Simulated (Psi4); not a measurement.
# CH2FNOSi (SMILES O=C=N[SiH2]F) at revPBE/cc-pVDZ

Aim: the energy change on altering one bond length of CH2FNOSi at revPBE/cc-pVDZ, from 2 runs. 

The calculation is run with Psi4 1.11.

2 further runs of the same task are left out: 2 set aside as unsound or not needed.

**1. Starting point**

CH2FNOSi has 7 atoms, charge 0, and is taken as a singlet. SMILES: `O=C=N[SiH2]F`. The coordinates come from a PBE0-D4/def2-TZVP relaxation. This is one conformer, not always the lowest.

Bond lengths: O1–C2 1.162 Å, C2–N3 1.195 Å, N3–Si4 1.694 Å, Si4–F5 1.591 Å, Si4–H6 1.475 Å, Si4–H7 1.475 Å. Angles: O1–C2–N3 178.4°, C2–N3–Si4 166.0°, N3–Si4–F5 109.2°, N3–Si4–H6 109.0°, N3–Si4–H7 109.0°, F5–Si4–H6 108.2°, F5–Si4–H7 108.2°, H6–Si4–H7 113.2°.

**2. The energy at revPBE/cc-pVDZ**

ch2fnosi.xyz

```xyz
7
CH2FNOSi
O     -0.573800    -2.908000    -0.552000
C     -0.306900    -1.816900    -0.256100
N     -0.019000    -0.706200     0.076100
Si     0.212100     0.968300     0.188900
F     -0.420200     1.671000    -1.091000
H     -0.490300     1.470300     1.384800
H      1.659300     1.253600     0.203700
```

calc.py

```python
import psi4

psi4.set_memory('2200 MB')
psi4.set_num_threads(1)
psi4.set_output_file('output.dat', False)

with open('ch2fnosi.xyz') as f:
    atoms = ''.join(f.readlines()[2:])
m = psi4.geometry('0 1\n' + atoms + 'symmetry c1\nno_reorient\nno_com')

options = {'basis': 'cc-pVDZ', 'puream': True, 'e_convergence': 1e-09, 'd_convergence': 1e-08, 'scf_type': 'pk', 'dft_radial_points': 99, 'dft_spherical_points': 590}
psi4.set_options(options)

e, wfn = psi4.energy("revpbe", molecule=m, return_wfn=True)
print(f'total energy {e:.8f} hartree = {e * 27.211386:.5f} eV')
for k, v in sorted(psi4.core.scalar_variables().items()):
    print(f'{k:45s} {v:18.10f}')
```

Started as:

```
$ python calc.py
```

output.dat:

```text
[...]
  Running in c1 symmetry.
[...]
  Nuclear repulsion =  204.922898825379804
[...]
  Multiplicity = 1
[...]
  Nalpha       = 23
  Nbeta        = 23
[...]
    Number of basis functions: 84
[...]
   @RKS iter   1:  -558.30794957734315   -1.26492e-01   9.63056e-03 ADIIS/DIIS
[...]
   @RKS iter  12:  -558.57496786156730   -3.63798e-12   5.53052e-09 DIIS
[...]
    Orbital Energies [Eh]
    ---------------------
    Doubly Occupied:
       1A    -65.516094     2A    -24.282652     3A    -18.829666
       4A    -14.029446     5A    -10.043527     6A     -5.132941
       7A     -3.541792     8A     -3.538765     9A     -3.536007
      10A     -1.095875    11A     -1.028510    12A     -0.866575
      13A     -0.581374    14A     -0.461676    15A     -0.443025
      16A     -0.424499    17A     -0.422940    18A     -0.395407
      19A     -0.391263    20A     -0.353130    21A     -0.317506
      22A     -0.278024    23A     -0.265055
[...]
  @RKS Final Energy:  -558.57496786156730
   => Energetics <=
    Nuclear Repulsion Energy =            204.9228988253798036
    One-Electron Energy =               -1177.4223893242588019
    Two-Electron Energy =                 466.9237454343331706
    DFT Exchange-Correlation Energy =     -52.9992227970214955
    Empirical Dispersion Energy =           0.0000000000000000
    VV10 Nonlocal Energy =                  0.0000000000000000
    Total Energy =                       -558.5749678615673020
[...]
 Multipole Moments:
 ------------------------------------------------------------------------------------
     Multipole            Electronic (a.u.)      Nuclear  (a.u.)        Total (a.u.)
 ------------------------------------------------------------------------------------
 L = 1.  Multiply by 2.5417464519 to convert [e a0] to [Debye]
 Dipole X            :         11.9871567          -11.7317977            0.2553590
 Dipole Y            :         15.0326941          -14.7203996            0.3122945
 Dipole Z            :         21.2066178          -20.7979478            0.4086701
 Magnitude           :                                                    0.5742363
[...]
```

Standard output:

```text
total energy -558.57496786 hartree = -15199.59906 eV
CURRENT ENERGY                                   -558.5749678616
CURRENT REFERENCE ENERGY                         -558.5749678616
DD SOLVATION ENERGY                                 0.0000000000
DFT FUNCTIONAL TOTAL ENERGY                      -558.5749678616
DFT TOTAL ENERGY                                 -558.5749678616
DFT VV10 ENERGY                                     0.0000000000
DFT XC ENERGY                                     -52.9992227970
GRID ELECTRONS ALPHA                               22.9999993385
GRID ELECTRONS BETA                                22.9999993385
GRID ELECTRONS TOTAL                               45.9999986770
NUCLEAR REPULSION ENERGY                          204.9228988254
ONE-ELECTRON ENERGY                             -1177.4223893243
PCM POLARIZATION ENERGY                             0.0000000000
PE ENERGY                                           0.0000000000
SCF ITERATION ENERGY                             -558.5749678616
SCF ITERATIONS                                     12.0000000000
SCF TOTAL ENERGY                                 -558.5749678616
TWO-ELECTRON ENERGY                               466.9237454343
XC GRID RADIAL POINTS                              99.0000000000
XC GRID SPHERICAL POINTS                          590.0000000000
XC GRID TOTAL POINTS                           389767.0000000000
```

It took 12 s on 1 thread of Intel Xeon 6975P-C (Granite Rapids), shared host; peak memory 1.2 GiB.

**3. The distorted shape: energy and gradient at revPBE/cc-pVDZ**

ch2fnosi.json

```json
{
  "schema_name": "qcschema_input",
  "schema_version": 1,
  "molecule": {
    "schema_name": "qcschema_molecule",
    "schema_version": 2,
    "symbols": ["O", "C", "N", "Si", "F", "H", "H"],
    "geometry": [-1.33651447, -6.52629011, -1.32272136, -0.57995695, -3.4334434, -0.48395886, -0.0359048, -1.33452459, 0.14380816, 0.40081091, 1.82982181, 0.35696926, -0.79406292, 3.15773235, -2.0616912, -0.92653272, 2.77846432, 2.61689274, 3.13562256, 2.36896067, 0.38493721],
    "molecular_charge": 0,
    "molecular_multiplicity": 1,
    "fix_symmetry": "c1"
  },
  "driver": "gradient",
  "model": {
    "method": "revpbe",
    "basis": "cc-pVDZ"
  },
  "keywords": {
    "puream": true,
    "e_convergence": 1e-09,
    "d_convergence": 1e-08,
    "scf_type": "pk",
    "dft_radial_points": 99,
    "dft_spherical_points": 590
  }
}
```

Started as:

```
$ psi4 --qcschema ch2fnosi.json -n 1 --memory 2200MB
```

stdout:

```text
[...]
  Running in c1 symmetry.
[...]
  Nuclear repulsion =  192.249728565277792
[...]
  Multiplicity = 1
[...]
  Nalpha       = 23
  Nbeta        = 23
[...]
    Number of basis functions: 84
[...]
   @RKS iter   1:  -558.15962969422606   -5.19167e-01   9.32798e-03 ADIIS/DIIS
[...]
   @RKS iter  13:  -558.40600336500620   -5.22959e-12   6.19178e-09 DIIS
[...]
    Orbital Energies [Eh]
    ---------------------
    Doubly Occupied:
       1A    -65.544069     2A    -24.307114     3A    -18.811554
       4A    -14.084236     5A    -10.070648     6A     -5.162028
       7A     -3.570874     8A     -3.568012     9A     -3.564656
      10A     -1.119742    11A     -0.910686    12A     -0.799031
      13A     -0.623636    14A     -0.485412    15A     -0.431771
      16A     -0.424964    17A     -0.401082    18A     -0.384383
      19A     -0.378543    20A     -0.373865    21A     -0.326237
      22A     -0.224438    23A     -0.222325
[...]
  @RKS Final Energy:  -558.40600336500620
   => Energetics <=
    Nuclear Repulsion Energy =            192.2497285652777919
    One-Electron Energy =               -1151.8921579774023485
    Two-Electron Energy =                 453.9550716009952680
    DFT Exchange-Correlation Energy =     -52.7186455538769465
    Empirical Dispersion Energy =           0.0000000000000000
    VV10 Nonlocal Energy =                  0.0000000000000000
    Total Energy =                       -558.4060033650061996
[...]
 Multipole Moments:
 ------------------------------------------------------------------------------------
     Multipole            Electronic (a.u.)      Nuclear  (a.u.)        Total (a.u.)
 ------------------------------------------------------------------------------------
 L = 1.  Multiply by 2.5417464519 to convert [e a0] to [Debye]
 Dipole X            :         -1.1501408            1.6629529            0.5128121
 Dipole Y            :          0.1747941            1.2499390            1.4247331
 Dipole Z            :         -2.1211385            2.8028446            0.6817061
 Magnitude           :                                                    1.6605915
[...]
  -Total Gradient:
     Atom            X                  Y                   Z
    ------   -----------------  -----------------  -----------------
       1       -0.038389389506    -0.156196721188    -0.042703256049
       2        0.039779431972     0.164175223573     0.043795195820
       3        0.004893045250     0.033969591253     0.002697039549
       4       -0.021397293207    -0.023023190059    -0.034689424016
       5        0.019474105737    -0.019157927505     0.038955512712
       6        0.004551362586    -0.000590167776    -0.007746085243
       7       -0.008922207324     0.000790522144    -0.000322136620
[...]
```

The result, in JSON:

```text
{
 "driver": "gradient",
 "model": {
  "method": "revpbe",
  "basis": "cc-pVDZ"
 },
 "success": true,
 "return_result": [-0.038389389506077856, -0.15619672118817035, -0.042703256049147764, 0.03977943197222572, 0.1641752235725894, 0.043795195819613816, 0.004893045250352168, 0.03396959125338517, 0.002697039549373087, -0.021397293206886776, -0.02302319005925675, -0.03468942401600501, 0.019474105736959152, -0.019157927504524733, 0.03895551271242323, 0.0045513625862742685, -0.0005901677758617732, -0.007746085243360429, -0.008922207323506653, 0.0007905221435326668, -0.00032213662034515783],
 "properties": {
  "calcinfo_nbasis": 84,
  "calcinfo_nmo": 84,
  "calcinfo_nalpha": 23,
  "calcinfo_nbeta": 23,
  "calcinfo_natom": 7,
  "nuclear_repulsion_energy": 192.2497285652778,
  "return_energy": -558.4060033650062,
  "return_gradient": [-0.038389389506077856, -0.15619672118817035, -0.042703256049147764, 0.03977943197222572, 0.1641752235725894, 0.043795195819613816, 0.004893045250352168, 0.03396959125338517, 0.002697039549373087, -0.021397293206886776, -0.02302319005925675, -0.03468942401600501, 0.019474105736959152, -0.019157927504524733, 0.03895551271242323, 0.0045513625862742685, -0.0005901677758617732, -0.007746085243360429, -0.008922207323506653, 0.0007905221435326668, -0.00032213662034515783],
  "scf_one_electron_energy": -1151.8921579774023,
  "scf_two_electron_energy": 453.95507160099527,
  "scf_xc_energy": -52.71864555387695,
  "scf_dipole_moment": [0.5128121374058925, 1.4247331251567585, 0.6817061127846173],
  "scf_total_energy": -558.4060033650062,
  "scf_total_gradient": [-0.038389389506077856, -0.15619672118817035, -0.042703256049147764, 0.03977943197222572, 0.1641752235725894, 0.043795195819613816, 0.004893045250352168, 0.03396959125338517, 0.002697039549373087, -0.021397293206886776, -0.02302319005925675, -0.03468942401600501, 0.019474105736959152, -0.019157927504524733, 0.03895551271242323, 0.0045513625862742685, -0.0005901677758617732, -0.007746085243360429, -0.008922207323506653, 0.0007905221435326668, -0.00032213662034515783],
  "scf_iterations": 13
 }
}
```

Run time: 21 s. Hardware: 1 thread of Intel Xeon 6975P-C (Granite Rapids), shared host; peak memory 1.2 GiB.

**4. Results**

At revPBE/cc-pVDZ:

| quantity | value |
| --- | --- |
| first shape: total energy | -558.57497 Eh |
| first shape: dipole moment | 1.46 D |
| first shape: HOMO energy | -7.21 eV |
| first shape: LUMO energy | -0.77 eV |
| first shape: HOMO–LUMO gap | 6.44 eV |
| distorted shape: total energy | -558.40600 Eh |
| distorted shape: dipole moment | 4.22 D |
| distorted shape: HOMO energy | -6.05 eV |
| distorted shape: LUMO energy | -3.05 eV |
| distorted shape: HOMO–LUMO gap | 3.00 eV |
| distorted shape: largest force on an atom | 8.974 eV/Å |
| energy change with the O1–C2 bond stretched from 1.162 to 1.742 Å | 4.598 eV |

In words: With the O1–C2 bond stretched from 1.162 to 1.742 Å the energy rises by 4.60 eV (444 kJ/mol). The first shape isn't relaxed at this level, so the change isn't measured from a minimum. A restricted reference can't describe the breaking bond well at this length.
